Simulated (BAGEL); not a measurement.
**ROHF/6-311+G(d,p) (density fitting with qzvpp-jkfit) run of C2HBF (SMILES [C]#CBF)**

What is the vertical doublet–quartet gap of C2HBF at ROHF/6-311+G** (density fitting with qzvpp-jkfit)? 

The calculation is run with BAGEL 1.2.2.

4 further runs of the same task are left out: 1 that didn't finish, 3 set aside as unsound or not needed.

## Step 1: The system as given

C2HBF has 5 atoms, charge 0, and is taken as a doublet. As SMILES, `[C]#CBF`. The coordinates come from a GFN2-xTB relaxation.

Bond lengths: C1–C2 1.204 Å, C2–B3 1.516 Å, B3–F4 1.306 Å, B3–H5 1.173 Å. Angles: C1–C2–B3 174.9°, C2–B3–F4 119.8°, C2–B3–H5 120.8°, F4–B3–H5 119.4°.

## Step 2: A single-point energy at ROHF/6-311+G(d,p) (density fitting with qzvpp-jkfit)

Input file job.json:

```json
{ "bagel": [

{
  "title": "molecule",
  "basis": "6-311+gss.json",
  "df_basis": "qzvpp-jkfit",
  "angstrom": true,
  "geometry": [
    { "atom": "C", "xyz": [    1.058500,   -1.069460,    1.493050 ] },
    { "atom": "C", "xyz": [    0.496030,   -0.402700,    0.663670 ] },
    { "atom": "B", "xyz": [   -0.283370,    0.325850,   -0.413980 ] },
    { "atom": "F", "xyz": [   -1.174790,   -0.318040,   -1.118520 ] },
    { "atom": "H", "xyz": [   -0.096370,    1.464350,   -0.624220 ] }
  ]
},
{ "title": "rohf", "nopen": 1 },
{ "title": "print", "file": "orbitals.molden", "orbitals": true }

]}
```

The basis set 6-311+G** is read from a file made from the Basis Set Exchange's data (not shown).

Launch:

```
BAGEL_NUM_THREADS=1 BAGEL job.json > job.out
```

Output:

```text
* using 1 threads per process

  ===============================================================
  ===============================================================

  *** Geometry ***

  { "atom" : "C", "xyz" : [      2.000275,     -2.020987,      2.821456 ] },
  { "atom" : "C", "xyz" : [      0.937361,     -0.760993,      1.254155 ] },
  { "atom" : "B", "xyz" : [     -0.535492,      0.615767,     -0.782309 ] },
  { "atom" : "F", "xyz" : [     -2.220031,     -0.601008,     -2.113696 ] },
  { "atom" : "H", "xyz" : [     -0.182113,      2.767220,     -1.179605 ] },

  Number of auxiliary basis functions:      320

  Since a DF basis is specified, we compute 2- and 3-index integrals:
    o Being stored without compression. Storage requirement is 0.023 GB

  Number of basis functions:       94
  Number of electrons      :       27

    * METHOD: MOLECULE                             0.11

  *** Open-shell HF ***

  === Nuclear Repulsion ===
    76.9283975934

      * DIIS with orbital gradients will be used.

  === ROHF iteration (6-311+gss.json) ===
      0       -200.04927047          0.05945203           0.06
      1       -200.24806144          0.04258891           0.06
      2       -200.32875033          0.02655314           0.06
      3       -200.37433266          0.00525946           0.06
      4       -200.37982220          0.00281229           0.06
      5       -200.38266340          0.00136197           0.06
      6       -200.38363078          0.00082826           0.06
      7       -200.38408428          0.00066435           0.06
      8       -200.38447014          0.00057225           0.06
      9       -200.38484167          0.00051223           0.06
     10       -200.38544009          0.00040422           0.06
     11       -200.38580002          0.00027181           0.06
     12       -200.38596331          0.00015626           0.06
     13       -200.38601755          0.00024489           0.06
     14       -200.38605177          0.00008541           0.06
     15       -200.38605212          0.00003421           0.06
     16       -200.38605272          0.00001534           0.06
     17       -200.38605391          0.00000684           0.06
     18       -200.38605432          0.00000315           0.06
     19       -200.38605462          0.00000136           0.06
     20       -200.38605476          0.00000075           0.06
     21       -200.38605474          0.00000044           0.06
     22       -200.38605473          0.00000024           0.06
     23       -200.38605471          0.00000012           0.06
     24       -200.38605470          0.00000006           0.06
     25       -200.38605470          0.00000003           0.06
     26       -200.38605470          0.00000001           0.06
     27       -200.38605470          0.00000000           0.06
    * SCF iteration converged.

    * S^2 (ROHF) is 0.7500

    * Permanent dipole moment:
           (   -0.294236,    -0.196740,    -0.238250) a.u.

    * METHOD: ROHF                                 1.75

    * METHOD: PRINT                                0.02

  ===============================================================
```

Run time: 2 s. Hardware: 1 thread of Arm Neoverse V1, shared host; peak memory 0.087 GiB.

## Step 3: The quartet at the same level

Input file hf.json:

```json
{ "bagel": [

{
  "title": "molecule",
  "basis": "6-311+gss.json",
  "df_basis": "qzvpp-jkfit",
  "angstrom": true,
  "geometry": [
    { "atom": "C", "xyz": [       1.058500,      -1.069460,       1.493050 ] },
    { "atom": "C", "xyz": [       0.496030,      -0.402700,       0.663670 ] },
    { "atom": "B", "xyz": [      -0.283370,       0.325850,      -0.413980 ] },
    { "atom": "F", "xyz": [      -1.174790,      -0.318040,      -1.118520 ] },
    { "atom": "H", "xyz": [      -0.096370,       1.464350,      -0.624220 ] }
  ]
},

{ "title": "rohf", "nopen": 3 },

{ "title": "print", "file": "orbitals.molden", "orbitals": true }

]}
```

The basis set 6-311+G** is read from a file made from the Basis Set Exchange's data (not shown).

Launch:

```
BAGEL_NUM_THREADS=1 BAGEL hf.json > hf.out
```

Output:

```text
* using 1 threads per process

  ===============================================================
  ===============================================================

  *** Geometry ***

  { "atom" : "C", "xyz" : [      2.000275,     -2.020987,      2.821456 ] },
  { "atom" : "C", "xyz" : [      0.937361,     -0.760993,      1.254155 ] },
  { "atom" : "B", "xyz" : [     -0.535492,      0.615767,     -0.782309 ] },
  { "atom" : "F", "xyz" : [     -2.220031,     -0.601008,     -2.113696 ] },
  { "atom" : "H", "xyz" : [     -0.182113,      2.767220,     -1.179605 ] },

  Number of auxiliary basis functions:      320

  Since a DF basis is specified, we compute 2- and 3-index integrals:
    o Being stored without compression. Storage requirement is 0.023 GB

  Number of basis functions:       94
  Number of electrons      :       27

    * METHOD: MOLECULE                             0.11

  *** Open-shell HF ***

  === Nuclear Repulsion ===
    76.9283975934

      * DIIS with orbital gradients will be used.

  === ROHF iteration (6-311+gss.json) ===
      0       -199.96237826          0.05228649           0.06
      1       -200.12552146          0.03575649           0.06
      2       -200.19860953          0.02212285           0.06
      3       -200.23541367          0.00454904           0.06
      4       -200.24549681          0.00261424           0.06
      5       -200.24860461          0.00142293           0.06
      6       -200.24979353          0.00087152           0.06
      7       -200.25043781          0.00055756           0.06
      8       -200.25078853          0.00030929           0.06
      9       -200.25102140          0.00017854           0.06
     10       -200.25111782          0.00009426           0.06
     11       -200.25119598          0.00005096           0.06
     12       -200.25123062          0.00002191           0.06
     13       -200.25124180          0.00001107           0.06
     14       -200.25124524          0.00000648           0.06
     15       -200.25124895          0.00000499           0.06
     16       -200.25125005          0.00000475           0.06
     17       -200.25125025          0.00000484           0.06
     18       -200.25125106          0.00000463           0.06
     19       -200.25125072          0.00000454           0.06
     20       -200.25125078          0.00000457           0.06
     21       -200.25125111          0.00000414           0.06
     22       -200.25125108          0.00000358           0.06
     23       -200.25125074          0.00000331           0.06
     24       -200.25124857          0.00000184           0.06
     25       -200.25125029          0.00000054           0.06
     26       -200.25125069          0.00000036           0.06
     27       -200.25125055          0.00000016           0.06
     28       -200.25125062          0.00000006           0.06
     29       -200.25125062          0.00000002           0.06
     30       -200.25125063          0.00000001           0.06
     31       -200.25125063          0.00000001           0.06
    * SCF iteration converged.

    * S^2 (ROHF) is 3.7500

    * Permanent dipole moment:
           (   -0.654090,     0.188548,    -0.753948) a.u.

    * METHOD: ROHF                                 2.01

    * METHOD: PRINT                                0.02

  ===============================================================
```

It took 2.3 s on 1 thread of Arm Neoverse V1, shared host; peak memory 0.087 GiB.

## Step 4: Outcome

At ROHF/6-311+G** (density fitting with qzvpp-jkfit):

```
                                        quantity          value
                           doublet: total energy  -200.38605 Eh
                          doublet: dipole moment         1.08 D
                                   doublet: ⟨S²⟩          0.750
                           quartet: total energy  -200.25125 Eh
                          quartet: dipole moment         2.58 D
                                   quartet: ⟨S²⟩          3.750
vertical energy of the quartet above the doublet       3.668 eV
```

In words: At this shape the quartet lies 3.67 eV (85 kcal/mol) above the doublet.
